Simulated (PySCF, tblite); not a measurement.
# C6H8BrFSi: geometry, infrared bands and NMR shifts

Wanted: the infrared bands and NMR shifts of C6H8BrFSi (`C#C[C@@]1([C@H](F)Br)[SiH2][C@@H]1C`), by calculation.

Computed with tblite 0.8.0 and PySCF 2.14.0, with density-fitted response routines of our own, on a single molecule in the gas phase. Atoms are numbered from 0 throughout.

**1. The molecule as given**

17 atoms, charge 0, multiplicity 1; geometry from: force field or distance geometry start.

Bonds of the start (Å): C0–C1 1.19, C1–C2 1.46, C2–C3 1.52, C3–F4 1.35, C3–Br5 1.96, C2–Si6 1.87, Si6–C7 1.85, C7–C8 1.49, C7–C2 1.51, C0–H9 1.08, C3–H10 1.09, Si6–H11 1.48, Si6–H12 1.50, C7–H13 1.09, C8–H14 1.09, C8–H15 1.09, C8–H16 1.09.

**2. Geometry optimisation with GFN2-xTB**

The job: settings as JSON, then the geometry in Å.

```
{"job": {"kind": "relax", "xc": "GFN2-xTB", "basis": "xTB"}, "charge": 0, "multiplicity": 1}
C     -2.928000     0.843900     0.576800
C     -1.794300     0.649600     0.275300
C     -0.406000     0.386100    -0.082900
C      0.023300     0.896000    -1.448600
F     -0.265700     2.212900    -1.548400
Br    -0.886200    -0.094900    -2.867700
Si     0.806400     0.866800     1.260600
C      0.268100    -0.778900     0.603800
C      1.256000    -1.665500    -0.083000
H     -3.961100     1.021300     0.833600
H      1.088500     0.762900    -1.649000
H      2.219700     1.073400     0.883800
H      0.384900     0.926200     2.697400
H     -0.326300    -1.363800     1.298100
H      1.824000    -2.221700     0.656800
H      0.724900    -2.384700    -0.705700
H      1.964800    -1.117600    -0.711000
```

On the command line:

```bash
> OMP_NUM_THREADS=1 python probes_run.py task.json out
```

This one command runs all jobs of the session in turn.

Log:

```text
step      E/eV     max force
  0    -743.84499    2.700
  1    -743.88132    5.196
  2    -744.03320    1.233
  3    -744.07809    0.627
  4    -744.13076    0.735
  5    -744.17387    0.745
  6    -744.20403    0.458
  7    -744.22739    0.399
  8    -744.24778    0.334
  9    -744.26428    0.344
 10    -744.27621    0.337
 11    -744.28767    0.252
 12    -744.30009    0.366
 13    -744.30930    0.297
 14    -744.31396    0.131
 15    -744.31651    0.121
 16    -744.31918    0.201
 17    -744.32252    0.256
 18    -744.32553    0.191
 19    -744.32760    0.100
 20    -744.32933    0.121
 21    -744.33146    0.166
 22    -744.33414    0.192
 23    -744.33692    0.127
 24    -744.33923    0.122
 25    -744.34109    0.120
 26    -744.34285    0.141
 27    -744.34447    0.121
 28    -744.34569    0.093
 29    -744.34654    0.095
 30    -744.34719    0.059
 31    -744.34777    0.065
 32    -744.34832    0.061
 33    -744.34886    0.079
 34    -744.34935    0.069
 35    -744.34974    0.046
 36    -744.35006    0.047
 37    -744.35038    0.053
 38    -744.35077    0.070
 39    -744.35122    0.059
 40    -744.35170    0.055
 41    -744.35219    0.064
 42    -744.35267    0.062
 43    -744.35310    0.059
 44    -744.35341    0.045
 45    -744.35365    0.032
 46    -744.35389    0.046
 47    -744.35414    0.054
 48    -744.35435    0.042
 49    -744.35447    0.026
 50    -744.35454    0.022
 51    -744.35461    0.024
 52    -744.35468    0.025
 53    -744.35475    0.020
 54    -744.35481    0.021
 55    -744.35485    0.020
 56    -744.35491    0.024
 57    -744.35498    0.023
 58    -744.35505    0.020
 59    -744.35510    0.020
 60    -744.35515    0.021
 61    -744.35519    0.018
 62    -744.35525    0.018
 63    -744.35530    0.019
 64    -744.35534    0.018
 65    -744.35537    0.013
 66    -744.35540    0.014
 67    -744.35542    0.011
 68    -744.35543    0.010
```

The steps of the relaxation: (not every step is listed)

| step | energy from step 0 (eV) | largest force (eV/Å) |
| --- | --- | --- |
| 0 | 0.0000 | 2.7003 |
| 1 | -0.0363 | 5.1962 |
| 2 | -0.1882 | 1.2332 |
| 3 | -0.2331 | 0.6270 |
| 4 | -0.2858 | 0.7350 |
| 5 | -0.3289 | 0.7453 |
| 6 | -0.3590 | 0.4577 |
| 7 | -0.3824 | 0.3988 |
| 8 | -0.4028 | 0.3335 |
| 13 | -0.4643 | 0.2972 |
| 18 | -0.4805 | 0.1906 |
| 23 | -0.4919 | 0.1274 |
| 28 | -0.5007 | 0.0925 |
| 33 | -0.5039 | 0.0791 |
| 38 | -0.5058 | 0.0698 |
| 43 | -0.5081 | 0.0595 |
| 48 | -0.5094 | 0.0417 |
| 53 | -0.5098 | 0.0196 |
| 58 | -0.5101 | 0.0196 |
| 63 | -0.5103 | 0.0193 |
| 64 | -0.5103 | 0.0177 |
| 65 | -0.5104 | 0.0132 |
| 66 | -0.5104 | 0.0136 |
| 67 | -0.5104 | 0.0112 |
| 68 | -0.5104 | 0.0098 |

Close pairs (by a distance rule), those that changed most:

| bond | before (Å) | after (Å) | change (Å) |
| --- | --- | --- | --- |
| C2–Si6 | 1.872 | 1.925 | +0.053 |
| Si6–H12 | 1.499 | 1.446 | -0.052 |
| C3–Br5 | 1.955 | 2.005 | +0.050 |
| C2–C7 | 1.511 | 1.549 | +0.038 |
| Si6–C7 | 1.852 | 1.886 | +0.035 |
| C2–C3 | 1.520 | 1.487 | -0.033 |
| C1–C2 | 1.458 | 1.426 | -0.032 |
| C0–H9 | 1.079 | 1.048 | -0.031 |

The end geometry stands in the next job.

**3. Infrared spectrum with GFN2-xTB**

The job: settings as JSON, then the geometry in Å.

```
{"job": {"kind": "ir", "xc": "GFN2-xTB", "basis": "xTB"}, "charge": 0, "multiplicity": 1}
C     -2.891485     0.770691     0.520645
C     -1.718059     0.625764     0.321815
C     -0.330217     0.461809     0.040547
C      0.035900     0.846561    -1.348085
F     -0.262829     2.143730    -1.610093
Br    -0.946009    -0.232417    -2.723872
Si     0.939274     0.827503     1.440825
C      0.337270    -0.786084     0.670903
C      1.198081    -1.690644    -0.182817
H     -3.917756     0.889763     0.699084
H      1.094304     0.700758    -1.580586
H      2.216912     1.338734     0.980053
H      0.376506     1.271436     2.697190
H     -0.387636    -1.361128     1.242333
H      1.640094    -2.465357     0.440708
H      0.599632    -2.178369    -0.951815
H      2.009019    -1.150719    -0.666746
```

Log:

```text
mode    cm-1     km/mol
  1      49.8      0.15
  2      85.3      0.10
  3      94.7      0.52
  4     122.7      0.28
  5     173.8      2.37
  6     200.2      0.59
  7     222.6      3.15
  8     241.6      1.19
  9     270.1      9.86
 10     316.9      2.17
 11     362.7      2.69
 12     390.5      3.55
 13     463.5      8.62
 14     482.0     58.63
 15     520.6    114.08
 16     531.3     16.39
 17     570.6      3.93
 18     609.2     38.77
 19     656.0     28.49
 20     700.9     19.82
 21     714.4    117.88
 22     733.3     73.50
 23     788.3     24.88
 24     962.8      8.41
 25     990.6     79.65
 26    1052.8     86.93
 27    1077.3     12.88
 28    1098.0     58.98
 29    1160.0     32.04
 30    1200.4    122.30
 31    1221.5     28.73
 32    1284.3     26.99
 33    1319.2     10.36
 34    1415.4      4.86
 35    1495.1     10.47
 36    1503.7      6.01
 37    2268.0     14.03
 38    2373.5    180.75
 39    2419.9    295.60
 40    2944.0     17.66
 41    3000.4      6.28
 42    3010.9     20.37
 43    3025.3     42.22
 44    3033.3     18.06
 45    3401.2      7.79
```

The strongest bands and the atoms that carry them (share of the mass-weighted mode):

| cm⁻¹ | km/mol | atoms |
| --- | --- | --- |
| 521 | 114.1 | H11 47 %, H12 36 % |
| 714 | 117.9 | C3 21 %, H11 19 %, H12 18 %, H9 17 % |
| 733 | 73.5 | C2 32 %, Si6 26 % |
| 991 | 79.7 | H14 20 %, C3 19 %, C2 16 %, F4 13 % |
| 1053 | 86.9 | C3 39 %, F4 20 % |
| 1200 | 122.3 | H10 33 %, C2 23 %, H13 21 % |
| 2374 | 180.8 | H11 94 % |
| 2420 | 295.6 | H12 94 % |

**4. NMR shieldings: PBE0/pcSseg-1**

Settings changed since step 3:

```diff
@@ -1,2 +1,2 @@
-{"job": {"kind": "ir", "xc": "GFN2-xTB", "basis": "xTB"}, "charge": 0, "multiplicity": 1}
+{"job": {"kind": "nmr", "xc": "PBE0", "basis": "pcSseg-1"}, "charge": 0, "multiplicity": 1}
 C     -2.891485     0.770691     0.520645
```

Level: GIAO PBE0/pcSseg-1 NMR shielding, non-relativistic, gas phase.

Log:

```text
coarse grid: 69904 points
cycle   1  E = -3195.6035866508  dE =  1.375e-02  |g| = 9.217e-01  |ddm| = 4.147e+00
cycle   2  E = -3195.5338405275  dE =  6.975e-02  |g| = 9.513e-01  |ddm| = 1.621e+00
cycle   3  E = -3195.6931415029  dE = -1.593e-01  |g| = 2.645e-01  |ddm| = 1.137e+00
cycle   4  E = -3195.7035932142  dE = -1.045e-02  |g| = 1.121e-01  |ddm| = 2.973e-01
cycle   5  E = -3195.7062800580  dE = -2.687e-03  |g| = 3.865e-02  |ddm| = 1.327e-01
cycle   6  E = -3195.7066077075  dE = -3.276e-04  |g| = 7.138e-03  |ddm| = 3.467e-02
cycle   7  E = -3195.7066203869  dE = -1.268e-05  |g| = 1.953e-03  |ddm| = 9.511e-03
cycle   8  E = -3195.7066212657  dE = -8.788e-07  |g| = 6.533e-04  |ddm| = 2.905e-03
final grid: 146832 points
cycle   9  E = -3195.7066278540  dE =  3.520e-08  |g| = 9.097e-04  |ddm| = 3.230e-03
cycle  10  E = -3195.7066276129  dE =  2.411e-07  |g| = 1.323e-03  |ddm| = 2.676e-03
cycle  11  E = -3195.7066280585  dE = -4.456e-07  |g| = 1.231e-04  |ddm| = 1.675e-03
cycle  12  E = -3195.7066280614  dE = -2.927e-09  |g| = 2.631e-05  |ddm| = 1.374e-04
cycle  13  E = -3195.7066280616  dE = -1.519e-10  |g| = 9.571e-06  |ddm| = 2.934e-05
converged SCF energy = -3195.7066280616

GIAO shielding tensors (ppm)
atom      isotropic    diamagn.    paramagn.     s11        s22        s33       span
  0 C      108.403     259.282    -150.880     30.475     49.254    245.479    215.004
  1 C       97.966     250.182    -152.216     -5.622      5.174    294.345    299.967
  2 C      159.805     256.370     -96.565    132.826    148.819    197.770     64.944
  3 C       67.397     236.637    -169.239     22.095     73.790    106.307     84.211
  4 F      302.586     470.676    -168.090    185.178    298.586    423.995    238.817
  5 Br    1872.009    3122.747   -1250.738    988.762   1692.725   2934.539   1945.777
  6 Si     460.538     880.888    -420.350    374.703    376.605    630.306    255.603
  7 C      162.296     251.522     -89.227    132.430    169.190    185.268     52.838
  8 C      173.313     243.854     -70.541    164.960    169.191    185.788     20.828
  9 H       29.930      34.485      -4.555     24.336     24.729     40.724     16.388
 10 H       25.262      28.762      -3.500     23.109     25.046     27.630      4.522
 11 H       28.720      29.964      -1.244     23.509     27.150     35.501     11.993
 12 H       28.500      29.616      -1.116     23.057     26.328     36.116     13.059
 13 H       30.020      31.191      -1.171     24.481     28.669     36.910     12.429
 14 H       30.078      27.175       2.904     24.737     27.177     38.321     13.584
 15 H       29.390      28.329       1.061     22.748     30.492     34.930     12.181
 16 H       31.108      29.376       1.732     27.251     28.886     37.186      9.935
```

It took 97 s on 1 thread of Arm Neoverse N1, shared host; peak memory 1 GiB.

Shifts follow as δ = σ(reference) − σ, with reference shieldings (ppm) from runs at the same level and on the same kind of geometry: 1H TMS 31.72, 13C TMS 186.9, 29Si TMS 349.2, 19F CFCl3 170.9, 79Br HBr 2622. The references are single molecules in the gas phase, so shifts against H2O, NH3, PH3, H3PO4 or CFCl3 are not on the usual liquid scales and can be off by tens of ppm. Atoms listed in one row are averaged.

| atoms | environment | σ (ppm) | δ (ppm) | δ scaled to CDCl3 |
| --- | --- | --- | --- | --- |
| C3 | sp3 CH bonded to Br and F | 67.4 | 119.5 | 99.9 |
| C1 | alkyne carbon | 98.0 | 89.0 | 84.9 |
| C0 | terminal alkyne carbon | 108.4 | 78.5 | 74.7 |
| C2 | three-membered-ring carbon | 159.8 | 27.1 | 24.6 |
| C7 | three-membered-ring carbon | 162.3 | 24.6 | 22.1 |
| C8 | methyl carbon | 173.3 | 13.6 | 11.4 |
| H10 | hydrogen on an sp3 CH bonded to Br and F | 25.26 | 6.46 | 6.19 |
| H12 | hydrogen on a silicon bonded to 2 C, in a 3-membered ring | 28.50 | 3.22 | – |
| H11 | hydrogen on a silicon bonded to 2 C, in a 3-membered ring | 28.72 | 3.00 | – |
| H9 | hydrogen on a terminal alkyne carbon | 29.93 | 1.79 | 1.79 |
| H13 | hydrogen on a three-membered-ring carbon | 30.02 | 1.70 | 1.71 |
| H14, H15, H16 | hydrogen on a methyl carbon | 30.19 | 1.53 | 1.54 |
| F4 | fluorine on an sp3 carbon | 302.6 | -131.6 | – |
| Br5 | bromine bonded to C | 1872 | 750 | – |
| Si6 | silicon bonded to 2 C, 2 H, in a 3-membered ring | 460.5 | -111.4 | – |

The scaled column applies a straight-line fit of computed shieldings to shifts measured in CDCl3, with any fitted terms for Cl, Br or S neighbours, and one for carbons that bear F (root-mean-square error 0.16 ppm for H, 1.9 ppm for C).

The run also stored atomic charges by several schemes (e):

| atoms | Mulliken | IAO | Hirshfeld | ESP fit |
| --- | --- | --- | --- | --- |
| C0 | -0.40 | -0.24 | -0.11 | -0.38 |
| C1 | 0.54 | -0.03 | -0.06 | -0.08 |
| C2 | -0.66 | -0.23 | -0.08 | 0.25 |
| C3 | 0.32 | 0.17 | 0.08 | -0.33 |
| F4 | -0.27 | -0.28 | -0.09 | -0.07 |
| Br5 | -0.16 | -0.10 | -0.07 | -0.05 |
| Si6 | 0.60 | 0.65 | 0.33 | 0.15 |
| C7 | -0.40 | -0.33 | -0.10 | -0.22 |
| C8 | -0.19 | -0.41 | -0.12 | -0.22 |

Mayer bond orders: C0–C1 2.40, C1–C2 0.96, C2–C3 1.03, C3–F4 0.94, C3–Br5 0.98, C2–Si6 0.77, Si6–C7 0.92, C7–C8 1.05, C7–C2 0.83.

Ring of atoms C2, Si6, C7: NICS(0) -27.8, NICS(1) -7.8, NICS(1)zz -15.5 ppm (means of both faces).

In rings of three or four atoms NICS is ruled by the nearby σ bonds, so it says little on aromaticity.

**5. Results**

| quantity | value |
| --- | --- |
| strongest single infrared mode (GFN2-xTB) | 2420 cm⁻¹, 296 km/mol |
| zero-point energy (GFN2-xTB) | 72.3 kcal/mol |
| 13C shifts against TMS (PBE0/pcSseg-1) | 119.5, 89.0, 78.5, 27.1, 24.6, 13.6 ppm |
| 1H shifts against TMS (PBE0/pcSseg-1, means over atoms taken as alike) | 6.46, 3.22, 3.00, 1.79, 1.70, 1.53 ppm |
| 19F shifts against CFCl3 (PBE0/pcSseg-1) | -131.6 ppm |
| 79Br shifts against HBr (PBE0/pcSseg-1) | 750 ppm |
| 29Si shifts against TMS (PBE0/pcSseg-1) | -111.4 ppm |

What this shows: The optimisation took 68 steps and gained 0.510 eV; among the close pairs (by a distance rule), C2–Si6 changed most, from 1.872 to 1.925 Å. All 45 modes are real, so the xTB geometry is a minimum. The strongest single mode, at 2420 cm⁻¹, moves mainly H12. Unscaled tight-binding wavenumbers are off by several per cent, some by more. Its intensities can rank the bands wrongly. C3 stands next to heavy halogen, whose spin-orbit shielding this run leaves out, so the computed shift lies too far downfield, most of all for carbon beside Br or I. C3 (sp3 CH bonded to Br and F) lies farthest downfield among carbon, at 119.5 ppm; pulled downfield by the heteroatom. The most deshielded hydrogen is H10 (hydrogen on an sp3 CH bonded to Br and F), at 6.46 ppm: its carbon carries Br and F, an electronegative neighbour. At PBE0/pcSseg-1: Shielding is most anisotropic at Br5 (span 1946 ppm, paramagnetic term -1251 ppm). Spin-orbit coupling is left out, which matters for shieldings and couplings at and beside the heavy atoms.
